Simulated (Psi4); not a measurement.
# GeH2ClO (SMILES [O][GeH2][Cl]) at UBHLYP/def2-SVPD

What is the vertical electron affinity of GeH2ClO at UBHLYP/def2-SVPD? 

The results are computed with Psi4 1.11.

1 further run of the same task is left out (it didn't finish). Runs told in other sessions of the task aren't counted.

## (1) Starting point

GeH2ClO: 5 atoms, total charge 0, spin state doublet. As SMILES, `[O][GeH2][Cl]`. Geometry: relaxed at PBE0-D4/def2-TZVP.

Bond lengths: O1–Ge2 1.781 Å, Ge2–Cl3 2.144 Å, Ge2–H4 1.531 Å, Ge2–H5 1.531 Å. Angles: O1–Ge2–Cl3 110.8°, O1–Ge2–H4 106.5°, O1–Ge2–H5 106.5°, Cl3–Ge2–H4 108.2°, Cl3–Ge2–H5 108.2°, H4–Ge2–H5 116.7°.

## (2) A single-point energy at UBHLYP/def2-SVPD

run.py

```python
import psi4

psi4.set_memory(2200000000)
psi4.set_num_threads(1)
psi4.set_output_file('clgeh2o.out', False)

m = psi4.geometry("""
0 2
O     -0.272400    -0.591800     1.625500
Ge     0.123700    -0.081200    -0.034500
Cl    -1.347100     1.290100    -0.778900
H      0.081000    -1.343800    -0.899000
H      1.464600     0.653000     0.045400
units angstrom
symmetry c1
""")

psi4.set_options({
    'basis': 'def2-SVPD',
    'reference': 'uks',
    'puream': True,
    'e_convergence': 1e-09,
    'd_convergence': 1e-08,
    'scf_type': 'pk',
    'dft_radial_points': 99,
    'dft_spherical_points': 590,
    'maxiter': 100,
})

e_tot = psi4.energy("BHHLYP", molecule=m)
print(f'total energy {e_tot:.8f} hartree = {e_tot * 27.211386:.5f} eV')
```

Command:

```sh
$ python run.py
```

clgeh2o.out, shortened:

```text
[...]
  Running in c1 symmetry.
[...]
  Nuclear repulsion =  264.047620248749411
[...]
  Multiplicity = 2
[...]
  Nalpha       = 30
  Nbeta        = 29
[...]
    Number of basis functions: 104
[...]
   @UKS iter   1: -2611.55453652648202   -2.31194e+00   2.29394e-02 DIIS/ADIIS
[...]
   @UKS iter  16: -2613.09609264177561   -4.54747e-13   5.93741e-09 DIIS
[...]
   @S^2 Observed:                7.549812734E-01
[...]
    Orbital Energies [Eh]
    ---------------------
    Alpha Occupied:
       1A   -401.262260     2A   -102.782063     3A    -50.736483
       4A    -45.106605     5A    -45.106178     6A    -45.105593
       7A    -19.765355     8A     -9.893911     9A     -7.550175
      10A     -7.545194    11A     -7.544991    12A     -6.661020
      13A     -4.762343    14A     -4.760820    15A     -4.758301
      16A     -1.458050    17A     -1.454141    18A     -1.450490
      19A     -1.448624    20A     -1.448273    21A     -1.122476
      22A     -0.939892    23A     -0.647693    24A     -0.539354
      25A     -0.485600    26A     -0.481426    27A     -0.451368
      28A     -0.422153    29A     -0.395501    30A     -0.386045
    Alpha Virtual:
[...]
  @UKS Final Energy: -2613.09609264177561
   => Energetics <=
    Nuclear Repulsion Energy =            264.0476202487494106
    One-Electron Energy =               -4159.7602275420540536
    Two-Electron Energy =                1342.2473294562278170
    DFT Exchange-Correlation Energy =     -59.6308148046985522
    Empirical Dispersion Energy =           0.0000000000000000
    VV10 Nonlocal Energy =                  0.0000000000000000
    Total Energy =                      -2613.0960926417756127
  UHF NO Occupations:
  HONO-2 :   28  A 1.9994514
  HONO-1 :   29  A 1.9990491
[...]
 Multipole Moments:
 ------------------------------------------------------------------------------------
     Multipole            Electronic (a.u.)      Nuclear  (a.u.)        Total (a.u.)
 ------------------------------------------------------------------------------------
 L = 1.  Multiply by 2.5417464519 to convert [e a0] to [Debye]
 Dipole X            :          1.8909919           -1.1800896            0.7109023
 Dipole Y            :         -1.0992931            0.8482108           -0.2510823
 Dipole Z            :         -0.4468720           -0.0640067           -0.5108788
 Magnitude           :                                                    0.9107258
[...]
```

The script printed:

```text
total energy -2613.09609264 hartree = -71105.96643 eV
```

Wall time 33 s (1 thread of AMD EPYC 7R43 (Zen 3), shared host); peak memory 0.81 GiB.

## (3) The singlet anion: energy and forces at BHLYP/def2-SVPD

clgeh2o.json

```json
{
 "schema_name": "qcschema_input",
 "schema_version": 1,
 "molecule": {
  "schema_name": "qcschema_molecule",
  "schema_version": 2,
  "symbols": ["O", "Ge", "Cl", "H", "H"],
  "geometry": [-0.5147614, -1.11833992, 3.07174982, 0.23375912, -0.15344576, -0.06519555, -2.54565006, 2.43793567, -1.47190768, 0.15306782, -2.53941397, -1.69886379, 2.76769288, 1.23399116, 0.08579357],
  "molecular_charge": -1,
  "molecular_multiplicity": 1,
  "fix_symmetry": "c1",
  "fix_com": true,
  "fix_orientation": true
 },
 "driver": "gradient",
 "model": {
  "method": "bhhlyp",
  "basis": "def2-SVPD"
 },
 "keywords": {
  "puream": true,
  "e_convergence": 1e-09,
  "d_convergence": 1e-08,
  "scf_type": "pk",
  "dft_radial_points": 99,
  "dft_spherical_points": 590
 }
}
```

Command:

```sh
$ psi4 --qcschema clgeh2o.json -n 1 --memory 2200MB
```

stdout, shortened:

```text
[...]
  Running in c1 symmetry.
[...]
  Nuclear repulsion =  264.047620417348696
[...]
  Multiplicity = 1
[...]
  Nalpha       = 30
  Nbeta        = 30
[...]
    Number of basis functions: 104
[...]
   @RKS iter   1: -2611.77664637527323   -2.53406e+00   2.29076e-02 DIIS/ADIIS
[...]
   @RKS iter  14: -2613.18718361448964   -5.00222e-12   3.08630e-09 DIIS
[...]
  @RKS Final Energy: -2613.18718361448964
   => Energetics <=
    Nuclear Repulsion Energy =            264.0476204173486963
    One-Electron Energy =               -4173.7186456304207240
    Two-Electron Energy =                1356.2596905427342335
    DFT Exchange-Correlation Energy =     -59.7758489441516119
    Empirical Dispersion Energy =           0.0000000000000000
    VV10 Nonlocal Energy =                  0.0000000000000000
    Total Energy =                      -2613.1871836144896406
[...]
 Multipole Moments:
 ------------------------------------------------------------------------------------
     Multipole            Electronic (a.u.)      Nuclear  (a.u.)        Total (a.u.)
 ------------------------------------------------------------------------------------
 L = 1.  Multiply by 2.5417464519 to convert [e a0] to [Debye]
 Dipole X            :         38.0781464          -36.9930897            1.0850567
 Dipole Y            :        -26.1090301           26.2824999            0.1734698
 Dipole Z            :          2.2380567           -4.1477598           -1.9097031
 Magnitude           :                                                    2.2032716
[...]
  -Total Gradient:
     Atom            X                  Y                   Z
    ------   -----------------  -----------------  -----------------
       1       -0.009860260790    -0.016616186595     0.049587808884
       2       -0.002557163876     0.047125260367    -0.095934115384
       3        0.019372572368    -0.022009365211     0.018156317926
       4       -0.002680130770    -0.003084345341     0.014658145270
       5       -0.004291818276    -0.005414304747     0.013554223022
[...]
```

The result, in JSON:

```text
{
 "driver": "gradient",
 "model": {
  "method": "bhhlyp",
  "basis": "def2-SVPD"
 },
 "success": true,
 "return_result": [-0.009860260790101473, -0.016616186595439973, 0.049587808884031206, -0.0025571638758591815, 0.04712526036678044, -0.09593411538368152, 0.0193725723682774, -0.022009365210689906, 0.01815631792582796, -0.002680130769704077, -0.0030843453412479627, 0.01465814527048414, -0.004291818276051934, -0.005414304746799041, 0.013554223021682686],
 "properties": {
  "calcinfo_nbasis": 104,
  "calcinfo_nmo": 104,
  "calcinfo_nalpha": 30,
  "calcinfo_nbeta": 30,
  "calcinfo_natom": 5,
  "nuclear_repulsion_energy": 264.0476204173487,
  "return_energy": -2613.1871836144896,
  "return_gradient": [-0.009860260790101473, -0.016616186595439973, 0.049587808884031206, -0.0025571638758591815, 0.04712526036678044, -0.09593411538368152, 0.0193725723682774, -0.022009365210689906, 0.01815631792582796, -0.002680130769704077, -0.0030843453412479627, 0.01465814527048414, -0.004291818276051934, -0.005414304746799041, 0.013554223021682686],
  "scf_one_electron_energy": -4173.718645630421,
  "scf_two_electron_energy": 1356.2596905427342,
  "scf_xc_energy": -59.77584894415161,
  "scf_dipole_moment": [1.085056696120489, 0.17346975609704884, -1.9097030974756342],
  "scf_total_energy": -2613.1871836144896,
  "scf_total_gradient": [-0.009860260790101473, -0.016616186595439973, 0.049587808884031206, -0.0025571638758591815, 0.04712526036678044, -0.09593411538368152, 0.0193725723682774, -0.022009365210689906, 0.01815631792582796, -0.002680130769704077, -0.0030843453412479627, 0.01465814527048414, -0.004291818276051934, -0.005414304746799041, 0.013554223021682686],
  "scf_iterations": 14
 }
}
```

It took 26 s on 1 thread of AMD EPYC 7R43 (Zen 3), shared host; peak memory 0.81 GiB.

## (4) Results

Level: UBHLYP/def2-SVPD.

```
                                                            quantity           value
                                       doublet GeH2ClO: total energy  -2613.09609 Eh
                                      doublet GeH2ClO: dipole moment          2.31 D
                 doublet GeH2ClO: HOMO energy (highest over α and β)       -10.50 eV
                  doublet GeH2ClO: LUMO energy (lowest over α and β)        -3.03 eV
                                               doublet GeH2ClO: ⟨S²⟩           0.755
                                         singlet anion: total energy  -2613.18718 Eh
                                          singlet anion: HOMO energy        -2.34 eV
                                          singlet anion: LUMO energy         4.76 eV
singlet anion: HOMO–LUMO gap (to an unbound level, set by the basis)         7.10 eV
                             singlet anion: largest force on an atom      5.498 eV/Å
                   vertical electron affinity (to the singlet anion)        2.479 eV
```

What this shows: At fixed nuclei the extra electron is bound by 2.48 eV (57 kcal/mol).
